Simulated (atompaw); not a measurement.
# Au: generating and testing a PAW (atompaw) potential

Aim: build the potential from the settings below, then test how well it stands in for the atom: scattering, ghost states and the plane-wave cutoff that it needs.

The numbers are computed with atompaw 4.2.0.5 (PBE, scalar-relativistic, spin-unpolarised reference atom).

### 1 Settings

The settings as typed:

| Item | Value |
| --- | --- |
| element | gold (Au, Z = 79) |
| type | PAW |
| frozen core | [Kr] 4d10 4f14 |
| valence charge | 19 |
| reference configuration | 5s2 5p6 5d10 6s0.5 6p0 (charge +0.5) |
| partial waves | 5s (bound): rc 1.75 bohr; 6s (bound): rc 2.20 bohr; 5p (bound): rc 2.00 bohr; 6p (bound, empty): rc 2.00 bohr; 5d (bound): rc 2.20 bohr; 5d channel at -0.05 Ry: rc 2.20 bohr |
| local potential | vpsmatchnc scheme with l = 3 at 0.5 Ry, radius 1.85 bohr |
| core correction | smooth core density matched at 1.10 bohr |
| augmentation charge | besselshape compensation charge, radius 1.70 bohr; PAW radius 2.20 bohr; waves and projectors: custom polynom2 7 10 vanderbiltortho |

An earlier all-electron run gives the scale for the radii.

All-electron outer shells of the reference configuration (PBE, scalar-relativistic, ld1.x):

```
shell  level (eV)  outermost node (bohr)  outermost maximum (bohr)
   4d     -329.97                   0.20                      0.41
   5s     -112.47                   0.48                      0.84
   4f      -85.19                      –                      0.37
   5p      -63.91                   0.52                      0.96
   5d      -10.96                   0.56                      1.21
   6s       -9.38                   1.11                      2.27
   6p       -3.57                   1.32                      3.26
```

### 2 The generation run

Au.input reads:

```
Au 79
GGA-PBE scalarrelativistic loggrid 2001 logderivrange -10 5 376
6 6 5 4 0 0
6 0 0.5
6 1 0
0 0 0
c
c
c
c
v
v
c
c
c
v
v
c
c
v
c
2
2.20 1.70 1.85 1.10
n
n
y
-0.05
n
custom polynom2 7 10 vanderbiltortho besselshape
3 0.5 vpsmatchnc
1.75
2.20
2.00
2.00
2.20
2.20
PWSCFOUT
UPFDX 0.0125d0 UPFXMIN -7.d0 UPFZMESH 79.d0
END
```

The run is started by

```console
$ atompaw < Au.input > Au.log
```

Output in the file Au (summary file):

```text
 Completed calculations for Au (AE)

 Exchange-correlation type: GGA, Perdew-Burke-Ernzerhof

 Radial integration grid is logarithmic 
 r0 =   8.6915222E-05 h =   6.8663025E-03   n =      2001 rmax =   8.0000000E+01

 Scalar relativistic calculation

 AEatom converged in  36 iterations
   nz     =  79.00
   delta  =       1.794300025167E-15

 All Electron Orbital energies:         
  n  l      occupancy      energy
  1  0      2.0000000E+00 -5.9381528E+03
  2  0      2.0000000E+00 -1.0479428E+03
  3  0      2.0000000E+00 -2.4756865E+02
  4  0      2.0000000E+00 -5.3969287E+01
  5  0      2.0000000E+00 -8.2661578E+00
  6  0      5.0000000E-01 -6.8908954E-01
  2  1      6.0000000E+00 -9.0583361E+02
  3  1      6.0000000E+00 -2.0635838E+02
  4  1      6.0000000E+00 -4.0459474E+01
  5  1      6.0000000E+00 -4.6971152E+00
  6  1      0.0000000E+00 -2.6236370E-01
  3  2      1.0000000E+01 -1.6238517E+02
  4  2      1.0000000E+01 -2.4252217E+01
  5  2      1.0000000E+01 -8.0565908E-01
  4  3      1.4000000E+01 -6.2616201E+00

 Total energy
   Total                    :   -38023.46499281036085

 ---
 Completed calculations for Au (SC)

 Exchange-correlation type: GGA, Perdew-Burke-Ernzerhof

 Radial integration grid is logarithmic 
 r0 =   8.6915222E-05 h =   6.8663025E-03   n =      2001 rmax =   8.0000000E+01

 Scalar relativistic calculation

 SCatom converged in   4 iterations
   nz     =  79.00
   delta  =       2.753389412380E-16

 Valence Electron Orbital energies:         
  n  l      occupancy      energy
   5  0      2.0000000E+00 -8.2661578E+00
   6  0      5.0000000E-01 -6.8908954E-01
   5  1      6.0000000E+00 -4.6971152E+00
   6  1      0.0000000E+00 -2.6236370E-01
   5  2      1.0000000E+01 -8.0565908E-01

 Total energy
   Total                    :   -38023.46499280174612
   Valence                  :     -962.15330728188519

 PAW parameters: 
       lmax =            2
         rc =    2.2054070162984312     
        irc =         1478
   rc_shape =    1.7106056455130134     
    rc_vloc =    1.8575290479498390     
    rc_core =    1.1022748437528382     
   Vloc: VPS match (norm-conservation) with l= 3;e=   5.0000E-01
   Projector type: improved polynomial pseudization + Vanderbilt ortho.
   Bessel compensation charge shape zeroed at   1.7106E+00

 Number of basis functions     6
 No.   n  nodes  l      Energy         Cp coeff         Occ
  1    5    4    0   -0.8266158E+01  0.1954171E+00  0.2000000E+01
  2    6    5    0   -0.6890895E+00  0.1532877E+01  0.5000000E+00
  3    5    3    1   -0.4697115E+01  0.7442070E+00  0.6000000E+01
  4    6    4    1   -0.2623637E+00  0.5126197E+01  0.0000000E+00
  5    5    2    2   -0.8056591E+00 -0.1463813E+02  0.1000000E+02
  6  999    3    2   -0.5000000E-01 -0.4518617E-02  0.0000000E+00

 Eigenvalues of overlap operator (in the basis of projectors):
    1        1.22516014E-03
    2        4.01888870E-01
    3        2.27271895E+00
    4        1.55247616E+02
    5        7.25792366E+02
    6        9.04317622E+02

 Orbital leakage outside PAW augmentation regions
   orb  is_core?  %out_of_sphere
   1 0    T           0.00
   2 0    T           0.00
   3 0    T           0.00
   4 0    T           0.00
   5 0    F           0.12
   6 0    F          68.07
   2 1    T          -0.00
   3 1    T           0.00
   4 1    T           0.00
   5 1    F           0.87
   6 1    F          91.77
   3 2    T           0.00
   4 2    T           0.00
   5 2    F          16.56
   4 3    T           0.01

 Summary of PAW energies
   Total valence energy     :   -962.15337738663140
   Smooth energy            :     37.30290109211604
   One center               :   -999.45627847874744
   Smooth kinetic           :     38.52934571739962
   Vloc energy              :    -15.68205799148908
   Smooth exch-corr         :    -20.56940948408905
   One-center xc            :   -703.80307273784479
```

Wall time 12 s (1 thread of Intel Xeon Platinum 8559C, shared host).

Partial waves on a coarse radial grid (AE all-electron, PS pseudo):

```
r (bohr)    5s AE   5s PS    6p AE    6p PS
   0.085   0.0780  0.2016  -0.0296  -0.0021
   0.169   0.3433  0.3932  -0.0629  -0.0080
   0.254  -0.4335  0.5721   0.0708  -0.0172
   0.338  -0.6875  0.7279   0.1277  -0.0287
   0.423  -0.3537  0.8594   0.0846  -0.0414
   0.508   0.1906  0.9609  -0.0049  -0.0538
   0.592   0.6764  1.0299  -0.0936  -0.0643
   0.677   1.0158  1.0680  -0.1611  -0.0718
   0.762   1.1957  1.0755  -0.1993  -0.0748
   0.846   1.2474  1.0554  -0.2097  -0.0726
   0.931   1.2112  1.0111  -0.1976  -0.0643
   1.015   1.1216  0.9482  -0.1690  -0.0500
   1.100   1.0030  0.8703  -0.1285  -0.0294
   1.185   0.8749  0.7831  -0.0809  -0.0032
   1.269   0.7503  0.6927  -0.0302   0.0276
   1.354   0.6332  0.6013   0.0223   0.0626
   1.438   0.5296  0.5146   0.0735   0.0999
   1.523   0.4381  0.4327   0.1236   0.1393
   1.608   0.3598  0.3587   0.1710   0.1794
   1.692   0.2946  0.2945   0.2149   0.2186
   1.777   0.2394  0.2394   0.2559   0.2572
   1.862   0.1938  0.1938   0.2936   0.2939
   1.946   0.1568  0.1568   0.3275   0.3275
   2.031   0.1262  0.1262   0.3585   0.3585
   2.115   0.1015  0.1015   0.3861   0.3861
   2.200   0.0813  0.0813   0.4109   0.4109
```

### 3 Scattering by logarithmic derivatives

Taken from the files of the generation run. The phase is arctan(r·u′/u) with u = r·R, unwrapped, with energies in Ry. A pole is an energy at which the radial function vanishes at the test radius. The pseudo phase is shifted by a multiple of π to meet the all-electron one at the reference energy. Levels narrower than the energy grid can be missing from the poles. The last column is the largest difference on the grid between −1 and +1 Ry.

```tsv
channel	radius (bohr)	reference (Ry)	poles AE	poles PS	window around the reference with phases within 0.05 rad (Ry)	largest difference near zero (rad)
s	2.21	-0.69	-8.23, 3.22	-8.23, 2.19	below 1.7	0.027
p	2.21	-0.26	-4.56	-4.56	the whole range	0.003
d	2.21	-0.81	-0.05	-0.05	below 3.8	0.000
```

Phases (rad) along the scan:

```
E (Ry)    s AE    s PS    d AE    d PS
-10.00   1.408   1.407   1.424   1.424
 -9.52   1.401   1.400   1.420   1.420
 -9.04   1.390   1.388   1.416   1.416
 -8.56   1.355   1.354   1.411   1.411
 -8.08  -1.695  -1.696   1.407   1.406
 -7.60  -1.739  -1.740   1.401   1.401
 -7.12  -1.753  -1.755   1.395   1.395
 -6.64  -1.765  -1.767   1.388   1.387
 -6.16  -1.777  -1.779   1.380   1.380
 -5.68  -1.790  -1.792   1.371   1.370
 -5.20  -1.804  -1.807   1.360   1.360
 -4.72  -1.822  -1.825   1.347   1.347
 -4.24  -1.843  -1.846   1.331   1.331
 -3.76  -1.870  -1.873   1.311   1.311
 -3.28  -1.904  -1.909   1.284   1.284
 -2.80  -1.952  -1.957   1.245   1.245
 -2.32  -2.022  -2.027   1.181   1.181
 -1.84  -2.133  -2.138   1.051   1.051
 -1.36  -2.334  -2.338   0.632   0.632
 -0.88  -2.744  -2.745  -0.863  -0.863
 -0.40  -3.454  -3.456  -1.439  -1.439
  0.08  -4.031  -4.045  -1.603  -1.603
  0.56  -4.318  -4.340  -1.690  -1.690
  1.04  -4.467  -4.498  -1.755  -1.755
  1.52  -4.556  -4.600  -1.817  -1.818
  2.00  -4.617  -4.680  -1.890  -1.891
  2.48  -4.661  -4.764  -1.990  -1.992
  2.96  -4.696  -4.899  -2.148  -2.156
  3.44  -4.725  -5.501  -2.444  -2.469
  3.92  -4.752  -7.405  -3.026  -3.090
  4.40  -4.776  -7.671  -3.725  -3.792
  4.88  -4.800  -7.756  -4.132  -4.177
```

### 4 Plane-wave convergence, by spherical Bessel functions

A separate test, outside the generator: the pseudo-atom's Hamiltonian at the reference potential is diagonalised in spherical Bessel functions j_l(qr) that vanish at 20 bohr, with q² up to the cutoff.

All-electron valence levels (Ry): 5s -8.2662, 6s -0.6891, 5p -4.6971, 6p -0.2624, 5d -0.8057. The lowest levels of each channel (Ry) by cutoff; the last column sums, over occupied levels, occupation times the distance from the level at 400 Ry. A positive value at high cutoff is not a bound level.

| cutoff (Ry) | s #1 | s #2 | p #1 | p #2 | d #1 | f #1 | Σ f·Δε (mRy) |
| --- | --- | --- | --- | --- | --- | --- | --- |
| 8 | -7.4543 | -0.6869 | -3.8302 | -0.2181 | -0.4716 | 0.0371 | 10166.5 |
| 12 | -8.1750 | -0.6886 | -4.5482 | -0.2534 | -0.7603 | 0.0371 | 1529.1 |
| 21 | -8.2659 | -0.6891 | -4.6964 | -0.2623 | -0.8054 | 0.0371 | 7.4 |
| 30 | -8.2661 | -0.6891 | -4.6971 | -0.2624 | -0.8055 | 0.0371 | 2.1 |
| 40 | -8.2661 | -0.6891 | -4.6971 | -0.2624 | -0.8055 | 0.0371 | 2.0 |
| 50 | -8.2661 | -0.6891 | -4.6971 | -0.2624 | -0.8055 | 0.0371 | 1.7 |
| 70 | -8.2661 | -0.6891 | -4.6971 | -0.2624 | -0.8056 | 0.0371 | 0.8 |
| 90 | -8.2661 | -0.6891 | -4.6971 | -0.2624 | -0.8056 | 0.0371 | 0.4 |
| 400 | -8.2662 | -0.6891 | -4.6971 | -0.2624 | -0.8057 | 0.0371 | 0.0 |

The sum stays within 10 mRy from 21 Ry and within 1 mRy from 70 Ry. The sum leaves out empty levels, which can need more. Ghost test: no level below the all-electron spectrum of its channel (s, p, d, f tested).

### 5 What came out

| quantity | value |
| --- | --- |
| cutoffs for 10 and 1 mRy, occupied levels | 21 Ry and 70 Ry |
| bound ghosts | none found |
| largest phase difference near zero energy, channels read | 0.027 rad |
| lowest eigenvalue of the overlap (Bessel basis) | 0.411 (s) |
| share of valence orbitals outside the PAW sphere | 5s 0 %, 6s 68 %, 5p 1 %, 6p 92 %, 5d 17 % |
| UPF file | written |

**Reading.** It counts as soft on the atom at that tolerance, with 21 Ry needed at the looser tolerance. The tighter tolerance needs 70 Ry, and converged work needs a cutoff nearer that. No bound ghost shows below the valence levels. Near zero energy the phases of the channels with partial waves agree within 0.027 rad. 
